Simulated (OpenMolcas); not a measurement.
# C2H4ClSi (SMILES C=C[SiH]Cl): a chain of runs, part 3 of 4

OpenMolcas 26.06. Earlier steps stand in the parts before.

### 5 The energy along one coordinate at SC-NEVPT2(3,3)/ANO-RCC-VDZP (DKH2, RICD fitting, pt2 variant SC-NEVPT2) (run 4)

step4.input

```
* C2H4ClSi NEVPT2
>>> COPY $CurrDir/step2.RasOrb $Project.RasOrb
>>> ForEach K in (1, 2, 3, 4, 5, 6, 7, 8, 9)

&GATEWAY
  Coord=$CurrDir/point$K.xyz
  Basis=ANO-RCC-VDZP
  Group=NoSym
  RICD

&SEWARD

&RASSCF
  FileOrb=$Project.RasOrb
  Spin=2
  Nactel=3 0 0
  Inactive=22
  Ras2=3
  OrbListing=Nothing
  OrbAppear=Compact

&CASPT2
  SC-NEVPT2
  Frozen=12
>>> EndDo
```

Run with:

```bash
export MOLCAS_MEM=1860
pymolcas step4.input > step4.log
```

What it wrote:

```text
--- Start Module: gateway ---

                                              &GATEWAY

                       available to each process: 1.9 GB of memory, 1 thread

++    Symmetry information:
      ---------------------

                    Character Table for C1

                             E
                    a        1  x, y, xy, Rz, z, xz, Ry, yz, Rx, I
--

++    Basis set information:
      ----------------------

      Basis set label: C.ANO-RCC...3S2P1D.

      Electronic valence basis set:
      ------------------
      Associated Effective Charge   6.000000 au
      Associated Actual Charge      6.000000 au
      Nuclear Model: Point charge

      Shell  nPrim  nBasis  Cartesian Spherical Contaminant
         s      14       3        X
         p       9       2        X
         d       4       1                 X

      Basis set label: SI.ANO-RCC...4S3P1D.

      Electronic valence basis set:
      ------------------
      Associated Effective Charge  14.000000 au
      Associated Actual Charge     14.000000 au
      Nuclear Model: Point charge

      Shell  nPrim  nBasis  Cartesian Spherical Contaminant
         s      17       4        X
         p      12       3        X
         d       5       1                 X

      Basis set label: CL.ANO-RCC...4S3P1D.

      Electronic valence basis set:
      ------------------
      Associated Effective Charge  17.000000 au
      Associated Actual Charge     17.000000 au
      Nuclear Model: Point charge

      Shell  nPrim  nBasis  Cartesian Spherical Contaminant
         s      17       4        X
         p      12       3        X
         d       5       1                 X

      Basis set label: H.ANO-RCC...2S1P.

      Electronic valence basis set:
      ------------------
      Associated Effective Charge   1.000000 au
      Associated Actual Charge      1.000000 au
      Nuclear Model: Point charge

      Shell  nPrim  nBasis  Cartesian Spherical Contaminant
         s       8       2        X
         p       4       1        X
--

++    Molecular structure info:
      -------------------------

                    ************************************************
                    **** Cartesian Coordinates / bohr, angstrom ****
                    ************************************************

     Center  Label                x              y              z                     x              y              z
        1      C1               1.198423       1.551673      -1.247750              0.634178       0.821110      -0.660281
        2      C2               1.163463      -0.515120       0.198079              0.615678      -0.272590       0.104819
        3      SI3             -1.731787      -1.603414       1.788662             -0.916422      -0.848490       0.946519
[... 4 lines of this table left out ...]
        8      H8              -4.023457      -0.538553       0.549757             -2.129122      -0.284990       0.290919

                    ***************************************
                    *    InterNuclear Distances / bohr    *
                    ***************************************

               1 C1            2 C2            3 SI3           4 CL4           5 H5            6 H6
    1 C1       0.000000
    2 C2       2.522554        0.000000
    3 SI3      5.268823        3.478046        0.000000
    4 CL4      7.955570        5.761450        3.501663        0.000000
    5 H5       2.053444        4.006408        5.585148        8.566529        0.000000
    6 H6       2.052408        4.008537        7.191314        9.642350        3.483535        0.000000
    7 H7       3.953985        2.055811        4.816046        6.175850        5.809905        4.611520
    8 H8       5.904923        5.198881        2.814350        5.157839        5.213410        7.947947

               7 H7            8 H8
    7 H7       0.000000
    8 H8       7.016685        0.000000

                    *******************************************
                    *    InterNuclear Distances / angstrom    *
                    *******************************************

               1 C1            2 C2            3 SI3           4 CL4           5 H5            6 H6
    1 C1       0.000000
    2 C2       1.334878        0.000000
    3 SI3      2.788141        1.840503        0.000000
    4 CL4      4.209906        3.048828        1.853000        0.000000
    5 H5       1.086636        2.120100        2.955533        4.533212        0.000000
    6 H6       1.086087        2.121227        3.805479        5.102512        1.843407        0.000000
    7 H7       2.092359        1.087888        2.548542        3.268119        3.074469        2.440312
    8 H8       3.124750        2.751130        1.489290        2.729411        2.758818        4.205873

               7 H7            8 H8
    7 H7       0.000000
    8 H8       3.713070        0.000000

                    **************************************
                    *    Valence Bond Angles / degree    *
                    **************************************
                          Atom centers                 Phi
                      2 C2       1 C1       5 H5       121.88
                      2 C2       1 C1       6 H6       122.04
                      5 H5       1 C1       6 H6       116.08
                      1 C1       2 C2       7 H7       119.10

[... 140 lines left out ...]
                                         RASSCF iterations: Energy and convergence statistics
[... 22 lines left out ...]
      conf/sym  111     Coeff  Weight
[... 24 lines left out ...]
      Final state energy(ies):
[... 106 lines left out ...]
      Spin density orbitals for root   1 are written to the SPDORB.1 file
[... 93 lines left out ...]
      Reference energy:        -828.5706765011
[... 16 lines left out ...]
      Total energy:            -829.0536498619
[... 304 lines left out ...]
      Convergence after 21 iterations
[... 16 lines left out ...]
      Natural orbitals and occupation numbers for root  1
[... 23 lines left out ...]
::    RASSCF root number  1 Total energy:   -828.59682894
[... 115 lines left out ...]
 ###    WARNING: User changed nr of frozen orbitals.                         ###
[... 84 lines left out ...]
      Total energy:            -829.0800180138
[... 15 lines left out ...]
      Reference weight:           0.83503
[... 310 lines left out ...]
      Note: transformation to natural orbitals
[... 12 lines left out ...]
      *                                                    Final results                                                     *
[... 20 lines left out ...]
      Von Neumann Entropy (Root   1) =  0.58759
[... 160 lines left out ...]
      Imaginary shift                            0.00
[... 40 lines left out ...]
      Reference weight:           0.83286
[... 27 lines left out ...]
::    SC-NEVPT2 Root  1     Total energy:   -829.07340643
[... 299 lines left out ...]
      printout of CI-coefficients larger than  0.05 for root  1
[... 13 lines left out ...]
++    Final optimization conditions:
[... 46 lines left out ...]
      Dipole Moment (debye):
[... 149 lines left out ...]
 Compute H0 matrices for state    1
[... 29 lines left out ...]
  FINAL SC-NEVPT2 RESULT:
[... 231 lines left out ...]
      Nuclear repulsion energy =  156.89423600
[... 89 lines left out ...]
      energy=    -828.523537
[... 16 lines left out ...]
      RASSCF energy for state  1                   -828.52353705
[... 116 lines left out ...]
      Natural orbitals for root   1 are written to the RASORB.1 file
[... 92 lines left out ...]
  FINAL PC-NEVPT2 RESULT:
[... 15 lines left out ...]
      Reference energy:        -828.5235370500
[... 297 lines left out ...]
                                         RASSCF iterations: Energy and convergence statistics
[... 22 lines left out ...]
      conf/sym  111     Coeff  Weight
[... 26 lines left out ...]
      Final state energy(ies):
[... 107 lines left out ...]
      Spin density orbitals for root   1 are written to the SPDORB.1 file
[... 93 lines left out ...]
      Reference energy:        -828.4877283080
[... 16 lines left out ...]
      Total energy:            -828.9606103236
[... 304 lines left out ...]
      Convergence after 29 iterations
[... 16 lines left out ...]
      Natural orbitals and occupation numbers for root  1
[... 23 lines left out ...]
::    RASSCF root number  1 Total energy:   -828.48374430
[... 117 lines left out ...]
 ###    WARNING: User changed nr of frozen orbitals.                         ###
[... 84 lines left out ...]
      Total energy:            -828.9431571268
[... 15 lines left out ...]
      Reference weight:           0.84138
[... 310 lines left out ...]
      Note: transformation to natural orbitals
[... 12 lines left out ...]
      *                                                    Final results                                                     *
[... 20 lines left out ...]
      Von Neumann Entropy (Root   1) =  0.79224
[... 162 lines left out ...]
      Imaginary shift                            0.00
[... 40 lines left out ...]
      Reference weight:           0.84183
[... 27 lines left out ...]
::    SC-NEVPT2 Root  1     Total energy:   -828.94123605
[... 299 lines left out ...]
      printout of CI-coefficients larger than  0.05 for root  1
[... 12 lines left out ...]
++    Final optimization conditions:
[... 46 lines left out ...]
      Dipole Moment (debye):
[... 26 lines left out ...]
      LoProp population analysis for root number:  1
      -----------------------------------------------

++    LoProp analysis:
      ----------------

++    Static properties:
      ------------------

      LoProp Charges per center

                   C1       C2       SI3      CL4      H5       H6       H7       H8
      Nuclear      6.0000   6.0000  14.0000  17.0000   1.0000   1.0000   1.0000   1.0000
      Electronic  -6.1310  -6.3778 -13.6738 -17.0000  -0.8913  -0.8932  -0.8889  -1.1440

      Total       -0.1310  -0.3778   0.3262  -0.0000   0.1087   0.1068   0.1111  -0.1440
--

      Natural Bond Order analysis for root number:  1

++    Natural Bond Order analysis
      ---------------------------
      Based on LoProp computed density
      -------------------------------------------------------------------------------------
      Atom A       Atom B       Bond Order | Atom A       Atom B       Bond Order
        C2           SI3            0.793  |   SI3          H8             0.783
      -------------------------------------------------------------------------------------
      NBO located      3.151 electrons involved in    2 bonds.
      NBO located      0.998 non-bonded electrons on atom C1
      NBO located      0.994 non-bonded electrons on atom C2
      NBO located      0.991 non-bonded electrons on atom SI3
      NBO located      1.002 non-bonded electrons on atom SI3
      NBO located      0.998 non-bonded electrons on atom SI3
      NBO located      1.000 non-bonded electrons on atom SI3
      NBO located      1.000 non-bonded electrons on atom SI3
      NBO located      1.001 non-bonded electrons on atom CL4
      NBO located      1.000 non-bonded electrons on atom CL4
      NBO located      1.000 non-bonded electrons on atom CL4
      NBO located      1.000 non-bonded electrons on atom CL4
      NBO located      1.000 non-bonded electrons on atom CL4
      NBO located      1.000 non-bonded electrons on atom CL4
      NBO located      1.000 non-bonded electrons on atom CL4
      The remaining    8.737 electrons are to be considered as diffuse
--

--

      Average orbitals are written to the RASORB file
      Natural orbitals for root   1 are written to the RASORB.1 file
      Spin density orbitals for root   1 are written to the SPDORB.1 file

--- Stop Module: rasscf /rc=_RC_ALL_IS_WELL_ ---
--- Module rasscf spent 2 seconds ---

--- Start Module: caspt2 ---

                                              &CASPT2

                       available to each process: 1.9 GB of memory, 1 thread

 ###############################################################################
 ###    WARNING: User changed nr of frozen orbitals.                         ###
 ###############################################################################

++    Wave function specifications:
      -----------------------------

      Number of closed shell electrons          20
      Number of electrons in active shells       3
      Max number of holes in RAS1 space          0
      Max number of electrons in RAS3 space      0
      Number of inactive orbitals               10
      Number of active orbitals                  3
      Number of secondary orbitals              59
      Spin quantum number                      0.5
      State symmetry                             1
      Number of CSFs                             8
      Number of CASSCF root(s) available         1
      NEVPT2 state passed to geometry opt.       1
      A file JOBMIX will be created
      This is a CASSCF or RASSCF reference function
--

++    Orbital specifications:
      -----------------------

      Symmetry species                           1
                                                 a
      Frozen orbitals                           12
      Inactive orbitals                         10
      Active orbitals                            3
      Secondary orbitals                        59
      Deleted orbitals                           0
      Number of basis functions                 84
--

++    NEVPT2 specifications:
      ----------------------

      Type of calculation                        SS-NEVPT2
      Internal contraction for energies          partially and strongly contracted
                                                 (PC-NEVPT2 and SC-NEVPT2)
      Denominator threshold for SC-NEVPT2        1.00E-09
      Fock operator                              state-specific
      0th-order Hamiltonian                      DYALL
      IPEA shift                                 0.00
      Real shift                                 0.00
      Imaginary shift                            0.00
      The input orbitals will be transformed to quasi-canonical
--

--------------------------------------------------------------------------------
 Estimated memory requirements:
  POLY3 :                   250248
  RHS:                      465436
  SIGMA :                   462400
  PRPCTL:                        0
 Available workspace:    232485872

++ NEVPT2 computation for group   1

********************************************************************************
 Multi-State initialization phase begins for group   1
--------------------------------------------------------------------------------
********************************************************************************
 Compute H0 matrices for state    1
--------------------------------------------------------------------------------
--------------------------------------------------------------------------------
 H0 matrices have been computed.

********************************************************************************
  NEVPT2 EQUATION SOLUTION
--------------------------------------------------------------------------------

  Total nr of NEVPT2 parameters:
   Before reduction:      325176
   After  reduction:      316099

 Variance of |WF0>:       1.2776255248
-----------------------------------------------------------------------------------------------------------------------------

  FINAL PC-NEVPT2 RESULT:

      Reference energy:        -828.4828681580
      E2 (Non-variational):      -0.4576560450
      E2 (Variational):          -0.4576560450
      Total energy:            -828.9405242030
      Residual norm:              0.0000000000
      Reference weight:           0.84192

      Contributions to the PC-NEVPT2 correlation energy
      Active & Virtual Only:         -0.0074075879
      One Inactive Excited:          -0.0593545585
      Two Inactive Excited:          -0.3908938986

  FINAL SC-NEVPT2 RESULT:

      Reference energy:        -828.4828681580
      E2 (Non-variational):      -0.4576320374
      E2 (Variational):          -0.4576320374
      Total energy:            -828.9405001953
      Residual norm:              0.0000000000
      Reference weight:           0.84196

      Contributions to the SC-NEVPT2 correlation energy
      Active & Virtual only:         -0.0074076309
      One Inactive Excited:          -0.0593313928
      Two Inactive Excited:          -0.3908930137

   (Skip denominator check etc. with SC-NEVPT2 wavefunction)

   (Skipping property calculation,
    use PROP keyword to activate)
--

  Total SC-NEVPT2 energies:
::    SC-NEVPT2 Root  1     Total energy:   -828.94050020

  A NEW JOBIPH FILE NAMED 'JOBMIX' IS PREPARED.
********************************************************************************
--- Stop Module: caspt2 /rc=_RC_ALL_IS_WELL_ ---

>>> END FOREACH

.##################.
.# Happy landing! #.
.##################.

    Timing: Wall=74.44 User=68.98 System=5.34
```

It took 75 s on 1 thread of Arm Neoverse V1, shared host; peak memory 0.086 GiB.

The scan, from its lowest point:

| Cl4–Si3 (Å) | energy (kJ/mol) |
| --- | --- |
| 1.853 | 67.7 |
| 2.059 | 0.0 |
| 2.265 | 15.8 |
| 2.574 | 92.1 |
| 2.986 | 200.5 |
| 3.501 | 312.0 |
| 4.119 | 357.9 |
| 4.942 | 362.8 |
| 6.178 | 364.8 |

(Part 3 of 4 ends here.)
